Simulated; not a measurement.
# CuSe2: a trial structure relaxed, part 3 of 3

Where does CuSe2 go from the start given, AlB2 type (P6/mmm, No. 191)?

DFT PBE, scalar-relativistic, plane waves, PAW. Earlier steps stand in the parts before.

## (5) Full relaxation (candidate A)

Input file input.yaml:

```yaml
crystal:
  lattice:
    - [4.7868508777, 0.0, 0.0]
    - [-2.3934254388, 4.1455344642, 0.0]
    - [0.0, 0.0, 2.887613823]
  atoms:
    - { symbol: Cu, position: [0.0, 0.0, 0.0] }
    - { symbol: Se, position: [0.3333333333, 0.6666666667, 0.5] }
    - { symbol: Se, position: [0.6666666667, 0.3333333333, 0.5] }
basis:
  ecutwfc: 420
kpoints:
  mp_grid: { grid: [12, 12, 16] }
hamiltonian:
  xc: pbe
scf:
  occupations: { method: gaussian, width: 0.1 }
output:
  forces: true
  stress: true
  eigenvalues: true
relax:
  adjacent_minimum: "off"
  f_tol: 0.01
  max_steps: 80
  cell: { stress_tol: 0.05 }
```

Launch:

```
dft run input.yaml --threads 1 --pin off --max-ram 2560MiB --backend cpu --events-out ev --progress --plain --runs-dir out
```

What it wrote:

```text
Warning: RAYON_NUM_THREADS=1 ignored (pool sized by the plan → 1); use --threads N
Engine: dft, x86_64-unknown-linux-gnu
Pseudopotentials: kind: paw
Pseudopotential: Cu, paw, valence charge 19, recommended cutoff 420 eV (normal), Cu.paw
Pseudopotential: Se, paw, valence charge 16, recommended cutoff 420 eV (normal), Se.paw
Functional definition: PBE
  parameter kappa = 0.804
  parameter beta = 0.06672455060314922
  exchange = pbe_x(kappa = kappa, mu = beta*pi^2/3)
  correlation = pbe_c(beta = beta)
Crystal: 3 atoms, lattice volume = 57.302 Å³
Basis set: ecut = 420 eV, 1119 PW (Γ), exchange–correlation on 64×64×40 points (8 copies of the dense FFT grid, shifted against one another)
Bands: 31, of which v1, the nominal top of the filled ones, is band 26 counted from 1 (25 counted from 0)
Symmetry: 24 space group operations
Space group: P6/mmm (ITA 191), of the structure as read, at distance tolerance 3.9e-5 Å
k-points: 171 of 2304
Non-local potential: Cu, projectors of the file, l = 0: 3, l = 1: 2, l = 2: 3, l = 3: 1
Non-local potential: Se, projectors of the file, l = 0: 2, l = 1: 2, l = 2: 3, l = 3: 1
PAW form: soft (Blöchl's): semilocal exchange-correlation on the pseudo side does not see the compensation charge
PAW one-centre angular grid: Cu, 590 points (default); XC on 64 Gauss nodes
PAW one-centre angular grid: Se, 590 points (default); XC on 64 Gauss nodes
Initial density: superposition of atomic densities (neutral atoms: chi_scale 0, normalization atom), corrected by the library's trained network
Initial wavefunctions: pseudopotential atomic-orbital guess
Functional: x = pbe(κ = 0.804, μ = 0.2195149727645171), c = pbe(β = 0.06672455060314922)
SCF iter   1: F=—  HF=-17561.675346 eV  |F-HF|=—  |Δ(HF+E_count)|=         —  Δρ=4.84e-3  dr2=1.75e-2  ethr=1.77e-3  ⟨swp⟩=5.4  Hψ=19251  notcnv=0
preconditioner: auto → Kerker (q_TF=auto, 2.676 Å⁻¹)  [metal: Δε(μ)=0.009 eV  Ē_g=8.779 eV  σ=0.100 eV  W_gap=0.05  n_scr=26 (ndim 8)  ℏωp=23.5 eV  f_vac=0.000  D(μ)=1.65/eV (n_scr^D=8)]
SCF iter   2: F=—  HF=-17561.673929 eV  |F-HF|=—  |Δ(HF+E_count)|=   1.42e-3  Δρ=2.30e-3  dr2=5.13e-3  ethr=3.44e-5  ⟨swp⟩=1.1  Hψ=6692  notcnv=0
SCF iter   3: F=—  HF=-17561.673230 eV  |F-HF|=—  |Δ(HF+E_count)|=   6.99e-4  Δρ=1.57e-3  dr2=1.72e-3  ethr=1.01e-5  ⟨swp⟩=2.0  Hψ=6264  notcnv=0
SCF iter   4: F=—  HF=-17561.672966 eV  |F-HF|=—  |Δ(HF+E_count)|=   2.65e-4  Δρ=3.29e-4  dr2=5.07e-5  ethr=3.37e-6  ⟨swp⟩=2.0  Hψ=6106  notcnv=0  defer=6
SCF iter   5: F=—  HF=-17561.672934 eV  |F-HF|=—  |Δ(HF+E_count)|=   3.17e-5  Δρ=7.17e-5  dr2=2.32e-6  ethr=9.94e-8  ⟨swp⟩=2.0  Hψ=8416  notcnv=0  defer=6
SCF iter   6: F=—  HF=-17561.672932 eV  |F-HF|=—  |Δ(HF+E_count)|=   1.50e-6  Δρ=3.31e-5  dr2=5.20e-7  ethr=4.55e-9  ⟨swp⟩=2.0  Hψ=8800  notcnv=0  defer=6
SCF iter   7: F=—  HF=-17561.672932 eV  |F-HF|=—  |Δ(HF+E_count)|=   1.59e-7  Δρ=1.49e-5  dr2=1.06e-7  ethr=1.02e-9  ⟨swp⟩=2.0  Hψ=8797  notcnv=0  defer=6
SCF iter   8: F=-17561.672933 eV  HF=-17561.672933 eV  |F-HF|=2.54e-9  |Δ(HF+E_count)|=   6.36e-8  Δρ=4.26e-6  dr2=6.81e-9  ethr=1.96e-10  ⟨swp⟩=6.8  Hψ=21459  notcnv=0
the search or the solves at the SCF's close seem to have found levels that the self-consistency loop had missed (the run counts 1). By its estimate they hold under 1e-12 electrons; where the run keeps them, the occupations were computed again with them
SCF 1 converged in 8 iterations: F = -17561.672933 eV  dr2 = 6.81e-9
relax step   1: F+E_penalty+E_count = -17561.67293255 eV  Δ(F+E_penalty+E_count) = +0.000e0 eV  max|allowed force component| = 4.009e-17 eV/Å  Δτ_max = 0.0000 Å  P = -0.343 GPa  Ω = 57.302 Å³  (8 SCF iters, dr2 threshold 1.00e-7 eV, accepted)
Crystal: 3 atoms, lattice volume = 56.685 Å³
Initial density: handed on by an earlier stage of this run
Initial wavefunctions: those handed on with the density
iter 1 solved again at ethr=2.61e-5 eV; its pass at ethr=3.10e-3 eV (dr2=1.33e-2 eV) is discarded
SCF iter   1: F=—  HF=-17561.719843 eV  |F-HF|=—  |Δ(HF+E_count)|=         —  Δρ=3.55e-3  dr2=1.26e-2  ethr=2.61e-5  ⟨swp⟩=2.0  Hψ=29567  notcnv=0
preconditioner: auto → Kerker (q_TF=auto, 2.681 Å⁻¹)  [metal: Δε(μ)=0.024 eV  Ē_g=8.882 eV  σ=0.100 eV  W_gap=0.13  n_scr=14 (ndim 8)  ℏωp=23.7 eV  f_vac=0.000  D(μ)=1.38/eV (n_scr^D=6)]
SCF iter   2: F=—  HF=-17561.717721 eV  |F-HF|=—  |Δ(HF+E_count)|=   2.12e-3  Δρ=2.24e-3  dr2=6.03e-3  ethr=2.46e-5  ⟨swp⟩=1.0  Hψ=5301  notcnv=0
SCF iter   3: F=—  HF=-17561.715979 eV  |F-HF|=—  |Δ(HF+E_count)|=   1.74e-3  Δρ=5.65e-4  dr2=2.26e-4  ethr=1.18e-5  ⟨swp⟩=2.0  Hψ=7113  notcnv=0
SCF iter   4: F=—  HF=-17561.715949 eV  |F-HF|=—  |Δ(HF+E_count)|=   2.96e-5  Δρ=4.51e-4  dr2=7.15e-5  ethr=4.44e-7  ⟨swp⟩=2.8  Hψ=9052  notcnv=0
SCF iter   5: F=—  HF=-17561.715934 eV  |F-HF|=—  |Δ(HF+E_count)|=   1.49e-5  Δρ=1.23e-4  dr2=9.07e-6  ethr=1.40e-7  ⟨swp⟩=2.0  Hψ=9298  notcnv=0
SCF iter   6: F=—  HF=-17561.715933 eV  |F-HF|=—  |Δ(HF+E_count)|=   9.48e-7  Δρ=3.50e-5  dr2=5.79e-7  ethr=1.78e-8  ⟨swp⟩=2.0  Hψ=8769  notcnv=0
SCF iter   7: F=-17561.715933 eV  HF=-17561.715933 eV  |F-HF|=2.21e-8  |Δ(HF+E_count)|=   1.68e-8  Δρ=1.41e-5  dr2=9.23e-8  ethr=5.88e-10  ⟨swp⟩=6.2  Hψ=25023  notcnv=0
SCF 2 converged in 7 iterations: F = -17561.715933 eV  dr2 = 9.23e-8
relax step   2: F+E_penalty+E_count = -17561.71593346 eV  Δ(F+E_penalty+E_count) = -4.300e-2 eV  max|allowed force component| = 2.776e-17 eV/Å  Δτ_max = 0.0000 Å  P = +0.261 GPa  Ω = 56.685 Å³  energy of the carried Pulay correction = +1.355e-4 eV  (7 SCF iters, dr2 threshold 3.00e-7 eV, accepted)
Crystal: 3 atoms, lattice volume = 57.333 Å³
iter 1 solved again at ethr=9.46e-6 eV; its pass at ethr=3.10e-3 eV (dr2=4.82e-3 eV) is discarded
SCF iter   1: F=—  HF=-17561.722179 eV  |F-HF|=—  |Δ(HF+E_count)|=         —  Δρ=2.33e-3  dr2=4.23e-3  ethr=9.46e-6  ⟨swp⟩=2.8  Hψ=30851  notcnv=0
preconditioner: auto → Kerker (q_TF=auto, 2.676 Å⁻¹)  [metal: Δε(μ)=0.013 eV  Ē_g=8.836 eV  σ=0.100 eV  W_gap=0.07  n_scr=14 (ndim 8)  ℏωp=23.5 eV  f_vac=0.000  D(μ)=1.34/eV (n_scr^D=6)]
SCF iter   2: F=—  HF=-17561.721427 eV  |F-HF|=—  |Δ(HF+E_count)|=   7.51e-4  Δρ=1.46e-3  dr2=2.02e-3  ethr=8.30e-6  ⟨swp⟩=1.0  Hψ=5301  notcnv=0
SCF iter   3: F=—  HF=-17561.720825 eV  |F-HF|=—  |Δ(HF+E_count)|=   6.02e-4  Δρ=3.56e-4  dr2=7.91e-5  ethr=3.97e-6  ⟨swp⟩=2.0  Hψ=7167  notcnv=0
SCF iter   4: F=—  HF=-17561.720814 eV  |F-HF|=—  |Δ(HF+E_count)|=   1.12e-5  Δρ=2.42e-4  dr2=2.19e-5  ethr=1.55e-7  ⟨swp⟩=2.1  Hψ=6924  notcnv=0
SCF iter   5: F=—  HF=-17561.720811 eV  |F-HF|=—  |Δ(HF+E_count)|=   3.46e-6  Δρ=7.62e-5  dr2=4.05e-6  ethr=4.30e-8  ⟨swp⟩=2.1  Hψ=9101  notcnv=0
SCF iter   6: F=-17561.720810 eV  HF=-17561.720810 eV  |F-HF|=1.26e-7  |Δ(HF+E_count)|=   6.41e-7  Δρ=1.85e-5  dr2=1.79e-7  ethr=5.88e-10  ⟨swp⟩=5.6  Hψ=29502  notcnv=0
SCF 3 converged in 6 iterations: F = -17561.720810 eV  dr2 = 1.79e-7
relax step   3: F+E_penalty+E_count = -17561.72081007 eV  Δ(F+E_penalty+E_count) = -4.877e-3 eV  max|allowed force component| = 4.318e-17 eV/Å  Δτ_max = 0.0000 Å  P = -0.274 GPa  Ω = 57.333 Å³  energy of the carried Pulay correction = +3.193e-7 eV  (6 SCF iters, dr2 threshold 3.00e-7 eV, accepted)
Crystal: 3 atoms, lattice volume = 56.968 Å³
Basis set: ecut = 420 eV, 1107 PW (Γ), exchange–correlation on 64×64×40 points (8 copies of the dense FFT grid, shifted against one another)
iter 1 solved again at ethr=5.33e-7 eV; its pass at ethr=3.10e-3 eV (dr2=2.72e-4 eV) is discarded
SCF iter   1: F=—  HF=-17561.722616 eV  |F-HF|=—  |Δ(HF+E_count)|=         —  Δρ=6.71e-4  dr2=2.41e-4  ethr=5.33e-7  ⟨swp⟩=2.9  Hψ=31078  notcnv=0
preconditioner: auto → Kerker (q_TF=auto, 2.678 Å⁻¹)  [metal: Δε(μ)=0.018 eV  Ē_g=8.860 eV  σ=0.100 eV  W_gap=0.10  n_scr=14 (ndim 8)  ℏωp=23.6 eV  f_vac=0.000  D(μ)=1.29/eV (n_scr^D=6)]
SCF iter   2: F=—  HF=-17561.722555 eV  |F-HF|=—  |Δ(HF+E_count)|=   6.09e-5  Δρ=4.04e-4  dr2=1.04e-4  ethr=4.73e-7  ⟨swp⟩=1.0  Hψ=5301  notcnv=0
SCF iter   3: F=—  HF=-17561.722523 eV  |F-HF|=—  |Δ(HF+E_count)|=   3.24e-5  Δρ=9.07e-5  dr2=4.49e-6  ethr=2.04e-7  ⟨swp⟩=2.0  Hψ=7195  notcnv=0
SCF iter   4: F=—  HF=-17561.722523 eV  |F-HF|=—  |Δ(HF+E_count)|=   1.54e-7  Δρ=5.49e-5  dr2=1.22e-6  ethr=8.81e-9  ⟨swp⟩=2.1  Hψ=7333  notcnv=0
iter 5 did not close the SCF: its close was put off for the readings that it lacked (scf_convergence_deferred on its scf_iter line)
SCF iter   5: F=-17561.722523 eV  HF=-17561.722523 eV  |F-HF|=8.88e-8  |Δ(HF+E_count)|=   1.56e-7  Δρ=1.25e-5  dr2=1.80e-7  ethr=2.38e-9  ⟨swp⟩=2.0  Hψ=6476  notcnv=0
SCF iter   6: F=-17561.722523 eV  HF=-17561.722523 eV  |F-HF|=7.07e-9  |Δ(HF+E_count)|=   2.50e-8  Δρ=3.79e-6  dr2=9.91e-9  ethr=3.54e-10  ⟨swp⟩=3.5  Hψ=23197  notcnv=0
SCF 4 converged in 6 iterations: F = -17561.722523 eV  dr2 = 9.91e-9
relax step   4: F+E_penalty+E_count = -17561.72252272 eV  Δ(F+E_penalty+E_count) = -1.713e-3 eV  max|allowed force component| = 1.542e-17 eV/Å  Δτ_max = 0.0000 Å  P = +0.064 GPa  Ω = 56.968 Å³  energy of the carried Pulay correction = +7.696e-5 eV  (6 SCF iters, dr2 threshold 3.00e-7 eV, accepted)
Crystal: 3 atoms, lattice volume = 57.067 Å³
iter 1 solved again at ethr=1.17e-7 eV; its pass at ethr=3.10e-3 eV (dr2=5.97e-5 eV) is discarded
SCF iter   1: F=—  HF=-17561.722540 eV  |F-HF|=—  |Δ(HF+E_count)|=         —  Δρ=1.87e-4  dr2=5.62e-5  ethr=1.17e-7  ⟨swp⟩=3.0  Hψ=28780  notcnv=0
preconditioner: auto → Kerker (q_TF=auto, 2.678 Å⁻¹)  [metal: Δε(μ)=0.016 eV  Ē_g=8.850 eV  σ=0.100 eV  W_gap=0.09  n_scr=14 (ndim 8)  ℏωp=23.6 eV  f_vac=0.000  D(μ)=1.28/eV (n_scr^D=6)]
SCF iter   2: F=—  HF=-17561.722517 eV  |F-HF|=—  |Δ(HF+E_count)|=   2.25e-5  Δρ=1.25e-4  dr2=2.80e-5  ethr=1.10e-7  ⟨swp⟩=1.0  Hψ=5301  notcnv=0
SCF iter   3: F=—  HF=-17561.722510 eV  |F-HF|=—  |Δ(HF+E_count)|=   7.44e-6  Δρ=2.75e-5  dr2=7.02e-7  ethr=5.49e-8  ⟨swp⟩=2.3  Hψ=6982  notcnv=0
SCF iter   4: F=—  HF=-17561.722510 eV  |F-HF|=—  |Δ(HF+E_count)|=   1.51e-7  Δρ=1.50e-5  dr2=1.17e-7  ethr=1.38e-9  ⟨swp⟩=2.0  Hψ=9276  notcnv=0
iter 5 did not close the SCF: its close was put off for the readings that it lacked (scf_convergence_deferred on its scf_iter line)
SCF iter   5: F=-17561.722510 eV  HF=-17561.722510 eV  |F-HF|=1.47e-9  |Δ(HF+E_count)|=   3.78e-8  Δρ=4.38e-6  dr2=1.07e-8  ethr=2.30e-10  ⟨swp⟩=2.0  Hψ=8986  notcnv=0
SCF iter   6: F=-17561.722510 eV  HF=-17561.722510 eV  |F-HF|=1.27e-10  |Δ(HF+E_count)|=   1.30e-9  Δρ=1.51e-6  dr2=8.29e-10  ethr=2.09e-11  ⟨swp⟩=3.2  Hψ=20839  notcnv=0
SCF 5 converged in 6 iterations: F = -17561.722510 eV  dr2 = 8.29e-10
relax step   5: F+E_penalty+E_count = -17561.72250983 eV  Δ(F+E_penalty+E_count) = +1.290e-5 eV  max|allowed force component| = 5.243e-17 eV/Å  Δτ_max = 0.0000 Å  P = -0.076 GPa  Ω = 57.067 Å³  energy of the carried Pulay correction = +5.576e-5 eV  (6 SCF iters, dr2 threshold 5.63e-8 eV, accepted)
Crystal: 3 atoms, lattice volume = 57.013 Å³
iter 1 solved again at ethr=2.31e-8 eV; its pass at ethr=3.10e-3 eV (dr2=1.18e-5 eV) is discarded
SCF iter   1: F=—  HF=-17561.722558 eV  |F-HF|=—  |Δ(HF+E_count)|=         —  Δρ=7.99e-5  dr2=1.12e-5  ethr=2.31e-8  ⟨swp⟩=3.0  Hψ=28578  notcnv=0
preconditioner: auto → Kerker (q_TF=auto, 2.678 Å⁻¹)  [metal: Δε(μ)=0.017 eV  Ē_g=8.856 eV  σ=0.100 eV  W_gap=0.09  n_scr=14 (ndim 8)  ℏωp=23.6 eV  f_vac=0.000  D(μ)=1.28/eV (n_scr^D=6)]
SCF iter   2: F=—  HF=-17561.722544 eV  |F-HF|=—  |Δ(HF+E_count)|=   1.37e-5  Δρ=5.42e-5  dr2=5.62e-6  ethr=2.20e-8  ⟨swp⟩=1.0  Hψ=5301  notcnv=0
SCF iter   3: F=—  HF=-17561.722543 eV  |F-HF|=—  |Δ(HF+E_count)|=   1.49e-6  Δρ=1.17e-5  dr2=7.93e-8  ethr=1.10e-8  ⟨swp⟩=2.2  Hψ=6830  notcnv=0
iter 4 did not close the SCF: its close was put off for the readings that it lacked (scf_convergence_deferred on its scf_iter line)
SCF iter   4: F=-17561.722543 eV  HF=-17561.722543 eV  |F-HF|=2.61e-8  |Δ(HF+E_count)|=   2.60e-9  Δρ=4.87e-6  dr2=1.36e-8  ethr=1.56e-10  ⟨swp⟩=2.0  Hψ=9523  notcnv=0
iter 5 did not close the SCF: its close was put off for the readings that it lacked (scf_convergence_deferred on its scf_iter line)
SCF iter   5: F=-17561.722543 eV  HF=-17561.722543 eV  |F-HF|=1.75e-10  |Δ(HF+E_count)|=   1.21e-8  Δρ=1.79e-6  dr2=1.77e-9  ethr=2.67e-11  ⟨swp⟩=2.0  Hψ=8984  notcnv=0
SCF iter   6: F=-17561.722543 eV  HF=-17561.722543 eV  |F-HF|=3.27e-11  |Δ(HF+E_count)|=  2.36e-10  Δρ=5.16e-7  dr2=1.66e-10  ethr=3.46e-12  ⟨swp⟩=2.5  Hψ=18783  notcnv=0
SCF 6 converged in 6 iterations: F = -17561.722543 eV  dr2 = 1.66e-10
relax step   6: F+E_penalty+E_count = -17561.72254278 eV  Δ(F+E_penalty+E_count) = -3.295e-5 eV  max|allowed force component| = 5.243e-17 eV/Å  Δτ_max = 0.0000 Å  P = -0.003 GPa  Ω = 57.013 Å³  energy of the carried Pulay correction = +6.732e-5 eV  (6 SCF iters, dr2 threshold 4.35e-8 eV, accepted)
Basis set: ecut = 420 eV, 1119 PW (Γ), exchange–correlation on 72×72×40 points (8 copies of the dense FFT grid, shifted against one another)
Initial wavefunctions: pseudopotential atomic-orbital guess (no wavefunctions were taken with the density)
iter 1 solved again at ethr=1.99e-8 eV; its pass at ethr=3.10e-3 eV (dr2=1.02e-5 eV) is discarded
SCF iter   1: F=—  HF=-17561.720772 eV  |F-HF|=—  |Δ(HF+E_count)|=         —  Δρ=6.75e-4  dr2=5.78e-6  ethr=1.99e-8  ⟨swp⟩=3.0  Hψ=34262  notcnv=0
preconditioner: auto → Kerker (q_TF=auto, 2.678 Å⁻¹)  [metal: Δε(μ)=0.017 eV  Ē_g=8.856 eV  σ=0.100 eV  W_gap=0.09  n_scr=14 (ndim 8)  ℏωp=23.6 eV  f_vac=0.000  D(μ)=1.29/eV (n_scr^D=6)]
SCF iter   2: F=—  HF=-17561.721963 eV  |F-HF|=—  |Δ(HF+E_count)|=   1.19e-3  Δρ=3.45e-4  dr2=1.84e-6  ethr=1.13e-8  ⟨swp⟩=2.0  Hψ=6114  notcnv=0
SCF iter   3: F=—  HF=-17561.722363 eV  |F-HF|=—  |Δ(HF+E_count)|=   4.00e-4  Δρ=3.60e-5  dr2=2.27e-7  ethr=3.60e-9  ⟨swp⟩=2.0  Hψ=6883  notcnv=0
SCF iter   4: F=—  HF=-17561.722365 eV  |F-HF|=—  |Δ(HF+E_count)|=   1.62e-6  Δρ=2.72e-6  dr2=2.12e-9  ethr=4.46e-10  ⟨swp⟩=2.0  Hψ=9615  notcnv=0
SCF iter   5: F=—  HF=-17561.722365 eV  |F-HF|=—  |Δ(HF+E_count)|=   8.01e-9  Δρ=1.56e-6  dr2=4.27e-10  ethr=4.15e-12  ⟨swp⟩=2.0  Hψ=9655  notcnv=0
SCF iter   6: F=—  HF=-17561.722365 eV  |F-HF|=—  |Δ(HF+E_count)|=   4.05e-9  Δρ=8.96e-7  dr2=2.14e-10  ethr=1.00e-12  ⟨swp⟩=2.0  Hψ=9670  notcnv=0
SCF iter   7: F=—  HF=-17561.722365 eV  |F-HF|=—  |Δ(HF+E_count)|=  6.62e-10  Δρ=2.13e-7  dr2=2.18e-11  ethr=1.00e-12  ⟨swp⟩=4.2  Hψ=25695  notcnv=0
SCF iter   8: F=-17561.722365 eV  HF=-17561.722365 eV  |F-HF|=3.64e-12  |Δ(HF+E_count)|=  3.64e-12  Δρ=1.01e-7  dr2=6.61e-12  ethr=1.00e-12  ⟨swp⟩=5.2  Hψ=23099  notcnv=0
SCF 7 converged in 8 iterations: F = -17561.722365 eV  dr2 = 6.61e-12
relax step   7: F+E_penalty+E_count = -17561.72236499 eV  Δ(F+E_penalty+E_count) = +1.778e-4 eV  max|allowed force component| = 6.168e-18 eV/Å  Δτ_max = 0.0000 Å  P = -0.005 GPa  Ω = 57.013 Å³  stress off target by 9.08e-3 GPa  SCF on the basis re-selected at this cell (its energy is not comparable with the rows above)  (8 SCF iters)
basis re-selected at this cell: Δ(F+E_penalty+E_count) = +1.778e-4 eV, ΔP = -0.002 GPa vs the last step (what re-selecting the basis moved, of the pressure what is left beyond the Pulay correction that the steps carried, after the strain that the cell walked since its last selection, with what the two solves' SCF thresholds leave and, on support functions, any second-order correction that the steps lacked; it is no measure of the basis error at this ecutwfc). The dense FFT grid was sized anew with the basis: this SCF ran on 36×36×20 points, the steps before it on 32×32×20, so part of this shift can come from that change (see relax.cell in the input reference). This SCF's stress stands 9.08e-3 GPa from its target on what of the cell is left free (relax.cell.stress_tol is 5.00e-2 GPa) and its largest allowed force component is 6.17e-18 eV/Å (relax.f_tol is 1.00e-2 eV/Å): within both
SCF converged after 8 iterations
Free energy (F): -17561.722365 eV
Harris-Foulkes:  -17561.722365 eV  (|F-HF|=3.64e-12)
Internal energy: -17561.715939 eV  (E = F + TS)
E sigma→0 (E₀):  -17561.719152 eV
Entropy (-TS):   -0.006426 eV (-2.142 meV/atom)
Fermi energy:    11.589772 eV
--- Per-component energies (eV) ---
  E_band       = -1133.545550
  E_kinetic    = 533.097345
  E_local      = -8967.376672  (includes V_loc(G=0)·N_el)
  E_nonlocal   = -784.667731
  E_hartree    = 4216.276398
  E_xc         = -294.262392
  E_vxc        = -306.924224  (∫ρ·V_xc dr)
  E_paw        = -5499.333247  (= ΣΔE_a)
  E_vpaw       = -40.226329  (= ΣTr[D̂ρ^β])
  E_aug_tail   = -0.000930  (compensation charges beyond the density's cutoff)
  E_ewald      = -6765.448710
  E_smearing   = -0.006426  (= −TS)
  E_closure    = 0.000000  (closes the sum)
  Σ components = -17561.722365   (vs F -17561.722365, Δ=0.00e0)
--- Forces (eV/Å), atoms counted from 1 ---
  atom   1  Cu     0.00000000     0.00000000    -0.00000000
  atom   2  Se     0.00000000     0.00000000    -0.00000000
  atom   3  Se     0.00000000     0.00000000     0.00000000
  max |Σ_I F_I| component: 9.25e-18 eV/Å
--- Stress (GPa, compression-positive) ---
       -0.009079      -0.000000       0.000000
       -0.000000      -0.009079       0.000000
        0.000000       0.000000       0.004567
  P = ⅓ Tr σ = -0.0045 GPa (-0.045 kbar)
--- Band table (eV; the first three rows and the last of 171) ---
  k-point 0: bands = ["-100.4133", "-57.8621", "-57.7920", "-57.7920", "-37.1575", "-37.1479", "-37.1293", "-37.1293", "-37.1252", "-37.1252", "-37.1219", "-37.1219", "-37.1128", "-37.1128", "-4.5501", "-1.2681", "5.7654", "5.7654", "8.3047", "8.8770", "8.8770", "9.7176", "9.7176", "9.8396", "9.8396", "10.4695", "13.6140", "15.7431", "19.1650", "19.1650", "20.0878"]
  k-point 1: bands = ["-100.4133", "-57.8630", "-57.7920", "-57.7920", "-37.1562", "-37.1466", "-37.1297", "-37.1297", "-37.1256", "-37.1256", "-37.1218", "-37.1218", "-37.1128", "-37.1128", "-4.4863", "-1.2054", "5.8252", "5.8252", "8.3714", "8.8721", "8.8721", "9.7735", "9.7735", "9.8370", "9.8370", "10.4650", "12.9759", "15.2129", "19.1956", "19.1956", "20.8627"]
  k-point 2: bands = ["-100.4131", "-57.8656", "-57.7918", "-57.7918", "-37.1525", "-37.1429", "-37.1307", "-37.1307", "-37.1265", "-37.1265", "-37.1218", "-37.1218", "-37.1127", "-37.1127", "-4.2971", "-1.0193", "6.0019", "6.0019", "8.5566", "8.8514", "8.8514", "9.8277", "9.8277", "9.9480", "9.9480", "10.3328", "11.7573", "13.9564", "19.2618", "19.2618", "22.5269"]
  k-point 170: bands = ["-100.4118", "-57.8858", "-57.7901", "-57.7901", "-37.1393", "-37.1365", "-37.1365", "-37.1336", "-37.1259", "-37.1234", "-37.1234", "-37.1120", "-37.1120", "-37.1073", "-0.7164", "-0.7164", "5.4696", "5.4696", "6.8284", "8.7551", "8.7551", "9.4590", "9.5529", "9.5529", "11.1066", "11.1066", "12.5686", "14.2644", "14.7329", "16.9644", "16.9644"]
--- Relaxed structure (6 steps of the walk, 6 accepted, 1 SCFs on fresh bases) ---
  F+E_penalty+E_count = -17561.72236499 eV   max|allowed force component| = 6.168e-18 eV/Å   (the final SCF, on the basis selected at the relaxed cell)
  cell:  # Å, volume = 57.0128 Å³
    - [4.895795195275287, -2.9524556197700456e-11, 0.0]
    - [-2.4478975976120747, 4.239883010848958, 0.0]
    - [0.0, 0.0, 2.746600923537187]
  atoms:
    - { symbol: Cu, position: [-1.712590143537774e-34, -2.0647973659581926e-35, 0.0] }
    - { symbol: Se, position: [0.33333333333333326, 0.6666666666666665, 0.5] }
    - { symbol: Se, position: [0.6666666666666665, 0.33333333333333326, 0.5] }
```

It took 2.4 min on 1 thread of Intel Xeon Platinum 8259CL at 2.50GHz (Skylake/Cascade Lake), shared host; peak memory 0.59 GiB.

The steps of the relaxation:

```
step  energy from step 1 (eV/cell)  largest force component (eV/Å)  pressure (GPa)  volume (Å³)
   1                        0.0000                          0.0000           -0.34        57.30
   2                       -0.0430                          0.0000            0.26        56.68
   3                       -0.0479                          0.0000           -0.27        57.33
   4                       -0.0496                          0.0000            0.06        56.97
   5                       -0.0496                          0.0000           -0.08        57.07
   6                       -0.0496                          0.0000            0.00        57.01
   7                       -0.0494                          0.0000            0.00        57.01
```

Step 1 is the start. Step 7 repeats the geometry before it on a plane-wave basis chosen anew for that cell, so its energy need not be comparable with the rows above.

|  | before | after | change |
| --- | --- | --- | --- |
| a (Å) | 4.787 | 4.896 | +2.3 % |
| b (Å) | 4.787 | 4.896 | +2.3 % |
| c (Å) | 2.888 | 2.747 | -4.9 % |
| volume (Å³/atom) | 19.10 | 19.00 | -0.5 % |
| shortest distance (Å) | 2.764 | 2.747 | -0.6 % |
| space group (0.01 Å) | P6/mmm | P6/mmm | same |

The run keeps the 24 symmetry operations of the start, so it could not have lowered the symmetry.

## (6) Ranking

What follows sums up all 3 parts.

Formation energies count from the elements, computed with the same settings in runs not shown here.

Rows marked E are candidates relaxed earlier by the same steps.

```
candidate                           start  space group at the end  atoms  volume (Å³/atom)  energy above the lowest (meV/atom)  gap on the mesh (eV)  formation energy (eV/atom)
       E1  fluorite type (Fm-3m, No. 225)                   Fm-3m      3             19.75                                 0.0                  0.00                      +0.212
        A     AlB2 type (P6/mmm, No. 191)                  P6/mmm      3             19.00                               326.0                  0.00                      +0.538
```

**Reading.** E1 (Fm-3m) is lowest, 326 meV/atom under A. The ranking holds among these candidates alone. The lowest formation energy here, +0.21 eV/atom, is positive, so the elements lie lower than the structures tried; another structure of the compound can lie lower. A spin-polarised run here lost its starting moments, which speaks against magnetism, though one start doesn't rule it out.
